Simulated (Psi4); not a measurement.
# SVWN5/def2-SVPD (core potential) run of MoO3 (SMILES [O]=[Mo](=[O])=[O])

What is the vertical singlet–triplet gap of MoO3 at SVWN5/def2-SVPD (core potential)? 

The calculation is run with Psi4 1.11.

12 further runs of the same task are left out: 12 that didn't finish.

## Step 1: The system as given

The species is MoO3 (4 atoms), meant as a singlet with charge 0. SMILES: `[O]=[Mo](=[O])=[O]`. The coordinates come from a PBE0-D4/def2-TZVP relaxation.

Bond lengths: O1–Mo2 1.692 Å, Mo2–O3 1.692 Å, Mo2–O4 1.692 Å. Angles: O1–Mo2–O3 110.3°, O1–Mo2–O4 110.3°, O3–Mo2–O4 110.3°.

## Step 2: Energy and gradient at SVWN5/def2-SVPD (core potential)

calc.inp

```
memory 1600 MB

molecule {
  O     -0.968000    -0.149800     1.262500
  Mo    -0.138100    -0.336500    -0.200300
  O      1.507000    -0.607600     0.088800
  O     -0.345200     1.033600    -1.171400
  symmetry c1
}

set {
  basis                def2-SVPD
  puream               true
  e_convergence        1e-09
  d_convergence        1e-08
  scf_type             pk
  dft_radial_points    99
  dft_spherical_points 590
}

gradient("scf", dft_functional={"name": "SVWN5", "x_functionals": {"LDA_X": {}}, "c_functionals": {"LDA_C_VWN": {}}})
print_variables()
```

Launch:

```bash
psi4 -n 1 calc.inp calc.out
```

calc.out:

```text
[...]
    !!!  WARNING: ECP capability is in beta. Please check occupations closely.  !!!
[...]
  Running in c1 symmetry.
[...]
  Nuclear repulsion =  141.662163783728460
[...]
  Multiplicity = 1
[...]
  Nalpha       = 19
  Nbeta        = 19
[...]
    Number of basis functions: 103
[...]
   @RKS iter   1:  -290.61442740279733    8.43022e-01   1.81776e-02 DIIS/ADIIS
[...]
   @RKS iter  15:  -292.10935263028654   -8.52651e-13   1.17166e-09 DIIS
[...]
    Orbital Energies [Eh]
    ---------------------
    Doubly Occupied:
       1A    -18.647568     2A    -18.647556     3A    -18.647511
       4A     -2.547095     5A     -1.600652     6A     -1.600640
       7A     -1.590040     8A     -0.839343     9A     -0.823590
      10A     -0.823575    11A     -0.408580    12A     -0.408574
      13A     -0.388674    14A     -0.388655    15A     -0.383154
      16A     -0.317964    17A     -0.296709    18A     -0.296708
      19A     -0.287746
[...]
  @RKS Final Energy:  -292.10935263028654
   => Energetics <=
    Nuclear Repulsion Energy =            141.6621637837284595
    One-Electron Energy =                -707.9437275432846945
    Two-Electron Energy =                 305.9293149819717996
    DFT Exchange-Correlation Energy =     -31.7571038527021408
    Empirical Dispersion Energy =           0.0000000000000000
    VV10 Nonlocal Energy =                  0.0000000000000000
    Total Energy =                       -292.1093526302865371
[...]
 Multipole Moments:
 ------------------------------------------------------------------------------------
     Multipole            Electronic (a.u.)      Nuclear  (a.u.)        Total (a.u.)
 ------------------------------------------------------------------------------------
 L = 1.  Multiply by 2.5417464519 to convert [e a0] to [Debye]
 Dipole X            :         -5.0952138            4.4055885           -0.6896252
 Dipole Y            :        -10.7725531            9.3146935           -1.4578595
 Dipole Z            :         -6.5422780            5.6567727           -0.8855053
 Magnitude           :                                                    1.8398524
[...]
  -Total Gradient:
     Atom            X                  Y                   Z
    ------   -----------------  -----------------  -----------------
       1        0.003701149964    -0.004691298035    -0.011600099059
       2        0.008851782958     0.018829294763     0.011349620349
       3       -0.012339484441    -0.001713470260    -0.003978286469
       4       -0.000275065500    -0.012397806561     0.004247848830
[...]
```

It took 27 s on 1 thread of AMD EPYC 7R43 (Zen 3), shared host; peak memory 0.57 GiB.

## Step 3: The triplet: a single-point energy at USVWN5/def2-SVPD (core potential)

moo3.py

```python
import psi4

psi4.set_memory(1600000000)
psi4.set_num_threads(1)
psi4.set_output_file('output.dat', False)

m = psi4.geometry("""
0 3
O
Mo 1 1.692151
O 2 1.692167 1 110.29086
O 2 1.69207 1 110.28925 3 -122.06303
symmetry c1
no_reorient
no_com
""")

options = {'basis': 'def2-SVPD', 'reference': 'uks', 'puream': True, 'e_convergence': 1e-09, 'd_convergence': 1e-08, 'scf_type': 'pk', 'dft_radial_points': 99, 'dft_spherical_points': 590, 'maxiter': 100}
psi4.set_options(options)

E, wfn = psi4.energy('scf', dft_functional={"name": "SVWN5", "x_functionals": {"LDA_X": {}}, "c_functionals": {"LDA_C_VWN": {}}}, return_wfn=True)
print('E =', round(E, 9))
```

Launch:

```bash
python moo3.py
```

output.dat:

```text
[...]
    !!!  WARNING: ECP capability is in beta. Please check occupations closely.  !!!
[...]
  Running in c1 symmetry.
[...]
  Nuclear repulsion =  141.662141978106575
[...]
  Multiplicity = 3
[...]
  Nalpha       = 20
  Nbeta        = 18
[...]
    Number of basis functions: 103
[...]
   @UKS iter   1:  -290.97992906269752    3.19078e-01   1.52296e-02 ADIIS/DIIS
[...]
   @UKS iter  26:  -292.02322245829811   -1.19371e-12   3.73307e-09 DIIS
[...]
   @S^2 Observed:                2.004033167E+00
[...]
    Orbital Energies [Eh]
    ---------------------
    Alpha Occupied:
       1A    -18.694768     2A    -18.694758     3A    -18.694711
       4A     -2.550168     5A     -1.611324     6A     -1.611316
       7A     -1.582875     8A     -0.883997     9A     -0.867116
      10A     -0.867107    11A     -0.448608    12A     -0.448605
      13A     -0.412518    14A     -0.412512    15A     -0.409908
      16A     -0.352450    17A     -0.350756    18A     -0.341561
      19A     -0.341561    20A     -0.212867
    Alpha Virtual:
      21A     -0.143420    22A     -0.143413    23A     -0.052512
      24A     -0.052510    25A     -0.052442    26A      0.007489
[...]
  @UKS Final Energy:  -292.02322245829811
   => Energetics <=
    Nuclear Repulsion Energy =            141.6621419781065754
    One-Electron Energy =                -706.9642138288338629
    Two-Electron Energy =                 304.9770669517300234
    DFT Exchange-Correlation Energy =     -31.6982175593008115
    Empirical Dispersion Energy =           0.0000000000000000
    VV10 Nonlocal Energy =                  0.0000000000000000
    Total Energy =                       -292.0232224582981075
[...]
 Multipole Moments:
 ------------------------------------------------------------------------------------
     Multipole            Electronic (a.u.)      Nuclear  (a.u.)        Total (a.u.)
 ------------------------------------------------------------------------------------
 L = 1.  Multiply by 2.5417464519 to convert [e a0] to [Debye]
 Dipole X            :         10.3362246           -9.7442940            0.5919306
 Dipole Y            :          5.7225010           -5.3948856            0.3276154
 Dipole Z            :          3.9852634           -3.7570989            0.2281645
 Magnitude           :                                                    0.7139837
[...]
```

Standard output:

```text
E = -292.023222458
```

Wall time 41 s (1 thread of AMD EPYC 7R43 (Zen 3), shared host); peak memory 0.57 GiB.

## Step 4: Summary of results

Level: SVWN5/def2-SVPD (core potential).

```
                                        quantity          value
                           singlet: total energy  -292.10935 Eh
                          singlet: dipole moment         4.68 D
                            singlet: HOMO energy       -7.83 eV
                            singlet: LUMO energy       -5.77 eV
                          singlet: HOMO–LUMO gap        2.06 eV
               singlet: largest force on an atom     1.219 eV/Å
                           triplet: total energy  -292.02322 Eh
                          triplet: dipole moment         1.81 D
     triplet: HOMO energy (highest over α and β)       -5.79 eV
                                   triplet: ⟨S²⟩          2.004
vertical energy of the triplet above the singlet       2.344 eV
```

In words: At this shape the triplet lies 2.34 eV (226 kJ/mol) above the singlet. The largest force (singlet) is 1.22 eV/Å: the shape isn't a stationary point for this species at this level.
